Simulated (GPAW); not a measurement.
A run of GPAW 26.7.0 is set up as follows.

File run.py:

```python
from ase.filters import FrechetCellFilter
from ase.io import read, write
from ase.optimize import BFGS
from ase.units import GPa
from gpaw import GPAW, PW

atoms = read('POSCAR')

calc = GPAW(mode=PW(600),
            xc='PBE',
            kpts={'size': (8, 8, 8), 'gamma': True},
            occupations={'name': 'fermi-dirac', 'width': 0.05},
            nbands=20,
            convergence={'density': 1e-05, 'forces': 0.0001},
            maxiter=150,
            txt='gpaw.txt')
atoms.calc = calc
opt = BFGS(FrechetCellFilter(atoms, scalar_pressure=20 * GPa), trajectory='relax.traj', logfile='-')
done = opt.run(fmax=0.02, steps=60)
calc.write('gs.gpw')
write('result.traj', atoms)
print('Converged:', done)
print('Cell:', atoms.cell.cellpar().round(4))
print('Volume:', round(atoms.get_volume(), 4))
print(atoms.get_scaled_positions().round(5))
```

Contents of POSCAR:

```
BiS
1.0
    2.1092708692      1.2177881041      3.5004874800
   -2.1092708692      1.2177881041      3.5004874800
    0.0000000000     -2.4355762082      3.5004874800
Bi S
1 1
Direct
    0.0000000000      0.0000000000      0.0000000000
    0.5000000000      0.5000000000      0.5000000000
```

Potentials or basis: GPAW PAW data sets (gpaw-data 1.2.1), pw.

The run is started by

```sh
$ OMP_NUM_THREADS=1 python run.py
```

Predict the relaxed volume.

20.32 Å³/atom.

Predict the space group after relaxing (to 0.05 Å).

R-3m (No. 166).

What does it give for the relaxed cell?

a = 4.401 Å, b = 4.401 Å, c = 4.401 Å, α = 46.28°, β = 46.28°, γ = 46.28°.

Predict the band gap on the k mesh.

none (metal or under the smearing width).

The path:
| step | energy change (eV) | largest force (eV/Å) | pressure (GPa) | volume (Å³) |
| --- | --- | --- | --- | --- |
| 1 | 0.0000 | 0.0000 | -1.44 | 53.95 |
| 2 | 0.0242 | 0.0000 | 3.62 | 49.93 |
| 3 | 0.6955 | 0.0000 | 24.58 | 41.41 |
| 4 | 0.4925 | 0.0000 | 19.51 | 42.87 |
| 5 | 0.5054 | 0.0000 | 19.87 | 42.76 |
| 6 | 0.9016 | 0.0000 | 32.66 | 38.87 |
| 7 | 1.6147 | 0.0000 | 50.46 | 34.70 |
| 8 | 0.9190 | 0.0000 | 33.93 | 38.39 |
| 9 | 0.8438 | 0.0000 | 32.17 | 38.74 |
| 10 | 0.3444 | 0.0000 | 19.55 | 41.03 |
| 11 | 0.3605 | 0.0000 | 18.83 | 40.85 |
| 12 | 0.3744 | 0.0000 | 19.76 | 40.71 |
| 13 | 0.3822 | 0.0000 | 19.95 | 40.65 |

Caveat: the real-space grid changes only in steps as the cell moves; the volume moved by over 15 % at a fixed basis, so the end points are rough; spin-orbit coupling is left out, which moves the levels of the heavy elements.

The PBE cell relaxation behind this (2 atoms in its input) took 4.1 min on one thread of Intel Xeon 6975P-C (Granite Rapids). The host was shared with other jobs.
